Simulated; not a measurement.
# B5Br3: one candidate of a structure search, part 2 of 2

Where does this trial cell of B5Br3 go when cell and atoms are let free?

DFT PBE, scalar-relativistic, plane waves, PAW. The steps go on from the part before.

**4. Full relaxation**

The end of the coarse run is made exact in the group found at a tolerance of 0.06 Å and reduced to its primitive cell.

Input file input.yaml:

```yaml
crystal:
  lattice:
    - [4.7352795853, 0.0, 0.0]
    - [0.0, 4.7352795853, 0.0]
    - [0.0, 0.0, 4.7352795853]
  atoms:
    - { symbol: B, position: [0.0, 0.5, 0.5] }
    - { symbol: B, position: [0.5, 0.0, 0.5] }
    - { symbol: B, position: [0.5, 0.5, 0.0] }
    - { symbol: B, position: [0.0, 0.0, 0.0] }
    - { symbol: B, position: [0.5, 0.5, 0.5] }
    - { symbol: Br, position: [0.5, 0.0, 0.0] }
    - { symbol: Br, position: [0.0, 0.5, 0.0] }
    - { symbol: Br, position: [0.0, 0.0, 0.5] }
basis:
  ecutwfc: 420
kpoints:
  mp_grid: { grid: [8, 8, 8] }
hamiltonian:
  xc: pbe
scf:
  occupations: { method: gaussian, width: 0.1 }
output:
  forces: true
  stress: true
  eigenvalues: true
relax:
  adjacent_minimum: "off"
  f_tol: 0.01
  max_steps: 80
  cell: { stress_tol: 0.05 }
```

Launch:

```
dft run input.yaml --threads 1 --pin off --max-ram 2048MiB --backend cpu --events-out ev --progress --plain --runs-dir out
```

The program printed, shortened:

```text
Warning: RAYON_NUM_THREADS=1 ignored (pool sized by the plan → 1); use --threads N
[...]
Pseudopotentials: kind: paw
Pseudopotential: B, paw, valence charge 3, recommended cutoff 420 eV (normal), B.paw
Pseudopotential: Br, paw, valence charge 7, recommended cutoff 420 eV (normal), Br.paw
Functional definition: PBE
[...]
Crystal: 8 atoms, lattice volume = 106.179 Å³
Basis set: ecut = 420 eV, 2103 PW (Γ), exchange–correlation on 64×64×64 points (8 copies of the dense FFT grid, shifted against one another)
Bands: 26, of which v1, the nominal top of the filled ones, is band 18 counted from 1 (17 counted from 0)
Symmetry: 48 space group operations
Space group: Pm-3m (ITA 221), of the structure as read, at distance tolerance 4.7e-5 Å
k-points: 35 of 512
[...]
SCF iter   1: F=—  HF=-9113.998259 eV  |F-HF|=—  |Δ(HF+E_count)|=         —  Δρ=3.21e-3  dr2=2.15e-2  ethr=1.77e-3  ⟨swp⟩=8.9  Hψ=5291  notcnv=0  defer=5
[...]
[... band rows left out ...]
[...]
--- Relaxed structure (3 steps of the walk, 3 accepted, 1 SCFs on fresh bases) ---
  F+E_penalty+E_count = -9114.00041104 eV   max|allowed force component| = 2.256e-30 eV/Å   (the final SCF, on the basis selected at the relaxed cell)
  cell:  # Å, volume = 107.5482 Å³
    - [4.755553587237393, -3.5308715647099323e-34, 0.0]
    - [-1.6049416203226966e-34, 4.755553587237393, 3.209883240645393e-35]
    - [-6.419766481290786e-35, 3.209883240645393e-35, 4.755553587237393]
  atoms:
    - { symbol: B, position: [-3.930495252505818e-39, 0.5, 0.5] }
    - { symbol: B, position: [0.5, -5.3785724366601276e-39, 0.5] }
    - { symbol: B, position: [0.5, 0.5, -2.4824180481768122e-39] }
    - { symbol: B, position: [7.054204626958903e-38, 2.896154392756169e-39, 4.137363414270966e-39] }
    - { symbol: B, position: [0.5, 0.5, 0.5] }
    - { symbol: Br, position: [0.5, -1.0343408536768986e-38, 8.274726818908883e-40] }
    - { symbol: Br, position: [2.7513466714737587e-38, 0.5, -2.4824180497183293e-39] }
    - { symbol: Br, position: [4.4062920369703147e-38, -1.5308244643786942e-38, 0.5] }
```

It took 21 s on 1 thread of Intel Xeon Platinum 8488C (Sapphire Rapids), shared host; peak memory 0.44 GiB.

Step by step:

| step | energy from step 1 (eV/cell) | largest force component (eV/Å) | pressure (GPa) | volume (Å³) |
| --- | --- | --- | --- | --- |
| 1 | 0.0000 | 0.0000 | 0.78 | 106.18 |
| 2 | -0.0024 | 0.0000 | 0.25 | 107.10 |
| 3 | -0.0026 | 0.0000 | 0.01 | 107.55 |
| 4 | -0.0033 | 0.0000 | 0.01 | 107.55 |

Step 1 is the start. Step 4 repeats the geometry before it on a plane-wave basis chosen anew for that cell, so its energy need not be comparable with the rows above.

|  | before | after | change |
| --- | --- | --- | --- |
| a (Å) | 4.735 | 4.756 | +0.4 % |
| b (Å) | 4.735 | 4.756 | +0.4 % |
| c (Å) | 4.735 | 4.756 | +0.4 % |
| volume (Å³/atom) | 13.27 | 13.44 | +1.3 % |
| shortest distance (Å) | 2.368 | 2.378 | +0.4 % |
| space group (0.01 Å) | Pm-3m | Pm-3m | same |

The run keeps the 48 symmetry operations of the start, so it could not have lowered the symmetry.

**5. Results**

This closing draws on all 2 parts. Changes of volume or cell count from the first structure of part 1.

```
                              quantity                                                                      value
symmetry at the end (tolerance 0.05 Å)                                                space group Pm-3m (No. 221)
                     conventional cell  a = 4.756 Å, b = 4.756 Å, c = 4.756 Å, α = 90.00°, β = 90.00°, γ = 90.00°
                                volume                                                              13.44 Å³/atom
              energy over the elements                                                              +1.89 eV/atom
                       gap on the mesh                                                               none (metal)
```

In words: The space group Pm-3m (No. 221) is kept, and the volume per atom shrinks by 27.1 % from the first guess. The formation energy is positive, so the separate elements lie lower. No finished test with a distortion of lower symmetry is shown, so the end may be a saddle point. Spin polarisation is off in the runs that give these values; a magnetic solution could lie lower.
